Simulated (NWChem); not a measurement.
# morpholine (C4H9NO); SMILES C1COCCN1

```xyz
15

C     -0.2228     0.7136     1.2050
C      0.2228    -0.7478     1.1744
O     -0.2446    -1.4009     0.0000
C      0.2228    -0.7478    -1.1744
C     -0.2228     0.7136    -1.2050
N      0.2822     1.3759     0.0000
H     -1.3267     0.7413     1.2818
H      0.1916     1.2103     2.0906
H      1.3233    -0.7946     1.2213
H     -0.1920    -1.3027     2.0215
H      1.3233    -0.7946    -1.2213
H     -0.1920    -1.3027    -2.0215
H      0.1916     1.2103    -2.0906
H     -1.3267     0.7413    -1.2818
H      0.0122     2.3567     0.0000
```
Atoms are numbered in this order, from 1.

Program: NWChem. Pople sets run with spherical d functions. Structure relaxed at the B3LYP/6-31G* (spherical d) level. Absolute isotropic GIAO shieldings of the H sites, static isolated molecule.

```csv
row,"σ, LDA (Slater exchange, VWN5)/pcSseg-1 (ppm)","σ, B3LYP/6-311G** (ppm)"
H10,27.18,28.29
H9,27.21,28.28
H7,28.01,withheld
H8,28.37,29.40
H15,30.17,31.25
```

Question: Fit a straight line of the last column on the one before it, predict the withheld value, and compare with the run.

Answer: 
1. Means of the 4 shown rows: x = 28.233, y = 29.305. Slope Σ(x − x̄)(y − ȳ)/Σ(x − x̄)² = 5.898/5.926 = 0.9952; intercept 1.208.
2. The shown rows scatter about the line by 0.028 (root mean square); the largest residual is -0.04, at H8.
3. At x = 28.01 (H7; inside the shown range) the line gives 29.08.
4. The run gives 28.98, -0.10 from the line, 3.6 times the scatter.
